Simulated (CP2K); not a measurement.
# C2HF3Ti (SMILES C#[C][Ti]([F])([F])[F]): PM6

What is the energy change on altering one bond length of C2HF3Ti at PM6? 

The calculation is run with CP2K 2026.2.

2 further runs of the same task are left out: 1 that didn't finish, 1 set aside as unsound or not needed.

## (1) Starting point

The species is C2HF3Ti (7 atoms), meant as a singlet with charge 0. As SMILES, `C#[C][Ti]([F])([F])[F]`. Geometry: a GFN2-xTB relaxation, a rough one for these elements and not checked as a minimum.

Bond lengths: C1–C2 1.209 Å, C2–Ti3 1.998 Å, Ti3–F4 1.708 Å, Ti3–F5 1.708 Å, Ti3–F6 1.709 Å, C1–H7 1.057 Å. Angles: C1–C2–Ti3 179.7°, C2–Ti3–F4 106.6°, C2–Ti3–F5 106.5°, C2–Ti3–F6 106.6°, F4–Ti3–F5 112.2°, F4–Ti3–F6 112.2°, F5–Ti3–F6 112.2°, C2–C1–H7 179.9°.

## (2) Energy and gradient at PM6

Contents of mol.inp:

```
&GLOBAL
 PROJECT_NAME mol
 RUN_TYPE ENERGY_FORCE
 PRINT_LEVEL MEDIUM
&END

&FORCE_EVAL
 METHOD QS
 &DFT
  CHARGE 0
  MULTIPLICITY 1
  &QS
   METHOD PM6
   EPS_DEFAULT 1.0E-10
   &SE
    &COULOMB
     CUTOFF [angstrom] 50
     RC_RANGE [angstrom] 0
    &END
    &EXCHANGE
     CUTOFF [angstrom] 50
     RC_RANGE [angstrom] 0
    &END
   &END
  &END
  &POISSON
   PERIODIC NONE
   POISSON_SOLVER ANALYTIC
  &END
  &SCF
   SCF_GUESS ATOMIC
   EPS_SCF 1.0E-06
   MAX_SCF 150
   ADDED_MOS 2
   &DIAGONALIZATION
    ALGORITHM STANDARD
   &END
   &MIXING
    METHOD DIRECT_P_MIXING
    ALPHA 0.4
   &END
   &SMEAR ON
    METHOD FERMI_DIRAC
    ELECTRONIC_TEMPERATURE [K] 300
   &END
  &END
  &PRINT
   &MOMENTS
    PERIODIC F
    REFERENCE COM
    MAX_MOMENT 1
   &END
   &MO ON
    ENERGIES T
    OCCUPATION_NUMBERS T
    NDIGITS 6
    &EACH
     QS_SCF 0
    &END
    ADD_LAST NUMERIC
   &END
   &HIRSHFELD OFF
   &END
  &END
 &END
 &SUBSYS
  &CELL
   ABC [angstrom] 10.8 12.6 12
   PERIODIC NONE
  &END
  &COORD
   C      0.019350    -1.509310     1.406190
   C      0.005680    -0.622370     0.584610
   Ti    -0.011440     0.837330    -0.780110
   F     -1.236660     0.441440    -1.902340
   F      1.540270     0.851380    -1.494720
   F     -0.348290     2.285920     0.060870
   H      0.031090    -2.284400     2.125490
  &END
  &TOPOLOGY
   &CENTER_COORDINATES
   &END
  &END
 &END
 &PRINT
  &FORCES ON
  &END
 &END
&END
```

Launch:

```
$ OMP_NUM_THREADS=1 cp2k.psmp mol.inp > mol.out
```

Output:

```text
CP2K| version string:                                       CP2K version 2026.2
[...]
 GLOBAL| Method name                                                        CP2K
[...]
 GLOBAL| Run type                                                   ENERGY_FORCE
[...]
                             - Atoms:                                          7
[...]
                             - Spherical basis functions:                     30
[...]
 Number of electrons:                                                         34
[...]
     1 P_Mix/Diag. 0.40E+00    0.0     1.91327964       -58.5431402374 -5.85E+01
[...]
    17 DIIS/Diag.  0.38E-07    0.0     0.00000005       -64.0725985393 -1.44E-11
  *** SCF run converged in    17 steps ***
  Core-core repulsion energy [eV]:                           2306.17492840055866
  Core Hamiltonian energy [eV]:                             -2946.22285253924974
  Two-electron integral energy [eV]:                        -2206.91229880314722
  Electronic energy [eV]:                                   -4049.67900194082313
  Electronic entropic energy:                                  -0.00000000000000
  Fermi energy:                                                -0.11517309875442
  Total energy [eV]:                                        -1743.50407354026470
  Atomic reference energy [eV]:                              1733.99075331582731
  Heat of formation [kcal/mol]:                              -219.38239345743801
[...]
 SE_DIPOLE| Moment [Debye]         -0.00445054       0.39572197      -0.35568991
 SE_DIPOLE| Derivative [a.u.]       0.00000000       0.00000000       0.00000000
 ENERGY| Total FORCE_EVAL ( QS ) energy [hartree]            -64.072598539312679
 FORCES| Atomic forces [hartree/bohr]
 FORCES|   Atom     x               y               z               |f|
 FORCES|      1  1.95490980E-04 -1.40972316E-02  1.31791238E-02   1.92992088E-02
 FORCES|      2 -1.64086557E-04  1.31962407E-02 -1.24295814E-02   1.81290426E-02
 FORCES|      3  6.33290886E-04 -4.39689520E-02  4.15185278E-02   6.04769208E-02
 FORCES|      4 -3.47698202E-02 -8.50176191E-03 -3.43715375E-02   4.96248219E-02
 FORCES|      5  4.37343833E-02  3.12931115E-03 -2.27334347E-02   4.93892491E-02
 FORCES|      6 -9.52335702E-03  4.35066921E-02  2.11067632E-02   4.92851097E-02
 FORCES|      7 -1.05901356E-04  6.73570154E-03 -6.26986116E-03   9.20282833E-03
 FORCES| Sum     5.48172618E-16  2.84494650E-16 -8.18789481E-16
 FORCES| Total atomic force                                       1.02559575E-15
[...]
```

Run time: 0.97 s. Hardware: 1 thread of Intel Xeon 6975P-C (Granite Rapids), shared host; peak memory 0.19 GiB.

## (3) The distorted shape

Contents of mol.inp:

```
&GLOBAL
   PROJECT mol
   RUN_TYPE ENERGY_FORCE
   PRINT_LEVEL MEDIUM
&END
&FORCE_EVAL
   METHOD QUICKSTEP
   &DFT
      &QS
         METHOD PM6
         EPS_DEFAULT 1.0E-10
         &SE
            &COULOMB
               CUTOFF [angstrom] 50
               RC_RANGE [angstrom] 0
            &END
            &EXCHANGE
               CUTOFF [angstrom] 50
               RC_RANGE [angstrom] 0
            &END
         &END
      &END
      &POISSON
         PERIODIC NONE
         POISSON_SOLVER ANALYTIC
      &END
      &SCF
         SCF_GUESS ATOMIC
         EPS_SCF 1.0E-06
         MAX_SCF 150
         ADDED_MOS 2
         &DIAGONALIZATION
            ALGORITHM STANDARD
         &END
         &MIXING
            METHOD DIRECT_P_MIXING
            ALPHA 0.4
         &END
         &SMEAR ON
            METHOD FERMI_DIRAC
            ELECTRONIC_TEMPERATURE [K] 300
         &END
      &END
      &PRINT
         &MOMENTS
            PERIODIC F
            REFERENCE COM
            MAX_MOMENT 1
         &END
         &MO ON
            ENERGIES T
            OCCUPATION_NUMBERS T
            NDIGITS 6
            &EACH
               QS_SCF 0
            &END
            ADD_LAST NUMERIC
         &END
         &HIRSHFELD OFF
         &END
      &END
   &END
   &SUBSYS
      &CELL
         ABC 10.8 12.7 12.2
         PERIODIC NONE
      &END
      &COORD
         C      0.021062    -1.655276     1.542658
         C      0.007392    -0.768336     0.721078
         Ti    -0.011440     0.837330    -0.780110
         F     -1.236660     0.441440    -1.902340
         F      1.540270     0.851380    -1.494720
         F     -0.348290     2.285920     0.060870
         H      0.032802    -2.430366     2.261958
      &END
      &TOPOLOGY
         &CENTER_COORDINATES
         &END
      &END
   &END
   &PRINT
      &FORCES ON
      &END
   &END
&END
```

Launch:

```
$ OMP_NUM_THREADS=1 cp2k.psmp mol.inp > mol.out
```

Output:

```text
CP2K| version string:                                       CP2K version 2026.2
[...]
 GLOBAL| Method name                                                        CP2K
[...]
 GLOBAL| Run type                                                   ENERGY_FORCE
[...]
                             - Atoms:                                          7
[...]
                             - Spherical basis functions:                     30
[...]
 Number of electrons:                                                         34
[...]
     1 P_Mix/Diag. 0.40E+00    0.0     1.94333818       -58.5874601000 -5.86E+01
[...]
    17 DIIS/Diag.  0.46E-07    0.0     0.00000007       -64.0610622178 -1.24E-11
  *** SCF run converged in    17 steps ***
  Core-core repulsion energy [eV]:                           2265.32757486610899
  Core Hamiltonian energy [eV]:                             -2945.52376131038500
  Two-electron integral energy [eV]:                        -2125.98793564521111
  Electronic energy [eV]:                                   -4008.51772913299010
  Electronic entropic energy:                                  -0.00000000000000
  Fermi energy:                                                -0.12342252338204
  Total energy [eV]:                                        -1743.19015426688156
  Atomic reference energy [eV]:                              1733.99075331582731
  Heat of formation [kcal/mol]:                              -212.14324246467120
[...]
 SE_DIPOLE| Moment [Debye]          0.00708783      -0.50157282       0.48068689
 SE_DIPOLE| Derivative [a.u.]       0.00000000       0.00000000       0.00000000
 ENERGY| Total FORCE_EVAL ( QS ) energy [hartree]            -64.061062217784951
 FORCES| Atomic forces [hartree/bohr]
 FORCES|   Atom     x               y               z               |f|
 FORCES|      1  9.42761963E-05 -7.49879676E-03  7.06370634E-03   1.03022710E-02
 FORCES|      2 -3.83951124E-04  3.53108805E-02 -3.31758451E-02   4.84524757E-02
 FORCES|      3  9.62065313E-04 -7.17511125E-02  6.74831282E-02   9.85044177E-02
 FORCES|      4 -3.36095688E-02 -8.57555536E-03 -3.28942230E-02   4.78034850E-02
 FORCES|      5  4.22696865E-02  2.66546344E-03 -2.16344699E-02   4.75592407E-02
 FORCES|      6 -9.20144304E-03  4.16943788E-02  2.07356503E-02   4.74663562E-02
 FORCES|      7 -1.31065005E-04  8.15474186E-03 -7.57794689E-03   1.11329364E-02
 FORCES| Sum     6.69603262E-16 -4.85722573E-16  1.80411242E-16
 FORCES| Total atomic force                                       8.46665910E-16
[...]
```

Run time: 0.99 s. Hardware: 1 thread of Intel Xeon 6975P-C (Granite Rapids), shared host; peak memory 0.19 GiB.

## (4) Summary of results

Level: PM6.

```
                                                          quantity            value
                                         first shape: total energy     -64.07260 Eh
                                        first shape: dipole moment           0.53 D
                                          first shape: HOMO energy        -11.15 eV
                                          first shape: LUMO energy         -2.26 eV
                                        first shape: HOMO–LUMO gap          8.89 eV
            first shape: heat of formation at this unrelaxed shape  -219.4 kcal/mol
                             first shape: largest force on an atom       3.110 eV/Å
                                     distorted shape: total energy     -64.06106 Eh
                                    distorted shape: dipole moment           0.69 D
                                      distorted shape: HOMO energy        -10.73 eV
                                      distorted shape: LUMO energy         -2.48 eV
                                    distorted shape: HOMO–LUMO gap          8.25 eV
        distorted shape: heat of formation at this unrelaxed shape  -212.1 kcal/mol
                         distorted shape: largest force on an atom       5.065 eV/Å
energy change with the C2–Ti3 bond stretched from 1.998 to 2.198 Å         0.314 eV
```

With the C2–Ti3 bond stretched from 1.998 to 2.198 Å the energy rises by 0.31 eV (30.3 kJ/mol). The first shape isn't relaxed at this level, so the change isn't measured from a minimum. The largest force (first shape) is 3.11 eV/Å: the shape isn't a stationary point for this species at this level.
